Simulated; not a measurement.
C₂H₇FSSi, SMILES CC[SiH](F)S: vertical energies of changing the electron count, run with the program's Python interface.

Input file `c2h7fssi.xyz`:
```text
12

C    -0.38670   -0.74030    1.54530
C     0.26840    0.24090    0.56350
Si    0.07360   -0.19000   -1.25410
F    -1.37270   -0.12650   -1.63620
S     1.14200    1.26290   -2.43180
H    -0.28090   -0.34380    2.56290
H    -0.02400   -1.71590    1.45570
H    -1.47590   -0.70660    1.34050
H    -0.11030    1.27460    0.76340
H     1.33880    0.27350    0.84870
H     0.64310   -1.54050   -1.50330
H     0.26150    2.25640   -2.22050
```

`c2h7fssi.py`
```python
import dft as az


def total_energy(molecule, charge=0, unpaired=0):
    calc = molecule.calculation().basis(gaussian='6-31G*').functional('r2scan0')
    if charge:
        calc = calc.charge(charge)
    if unpaired:
        calc = calc.spin('collinear', total=unpaired)
    return calc.run(threads=1).report['free_energy_ev']

geometry = az.Crystal.molecule_from_extxyz('c2h7fssi.xyz')

parent = total_energy(geometry, 0, 0)
cation = total_energy(geometry, 1, 1)
print(f'E(N)   = {parent:.5f} eV')
print(f'E(N-1) = {cation:.5f} eV  (1 unpaired)')
print(f'vertical ionisation energy {cation - parent:.3f} eV')
```

What does it cost to change the electron count at this fixed geometry?

At this unrelaxed geometry removing an electron costs 9.61 eV.

The output:

Running `python c2h7fssi.py` prints:
```text
E(N)   = -23614.73233 eV
E(N-1) = -23605.12537 eV  (1 unpaired)
vertical ionisation energy 9.607 eV
```

Total energies depend on the basis set; only differences at equal settings carry meaning. The geometry is a force-field or estimated start, not a minimum of this method, and the basis set is short of its limit. All parts are taken at fixed geometry, without zero-point energy. At an unrelaxed start these energies can be a whole eV from those at the minimum, and a small affinity can change sign. Run time: 24 s on 1 thread of Arm Neoverse V2, on a shared host, peak memory 0.4 GiB.
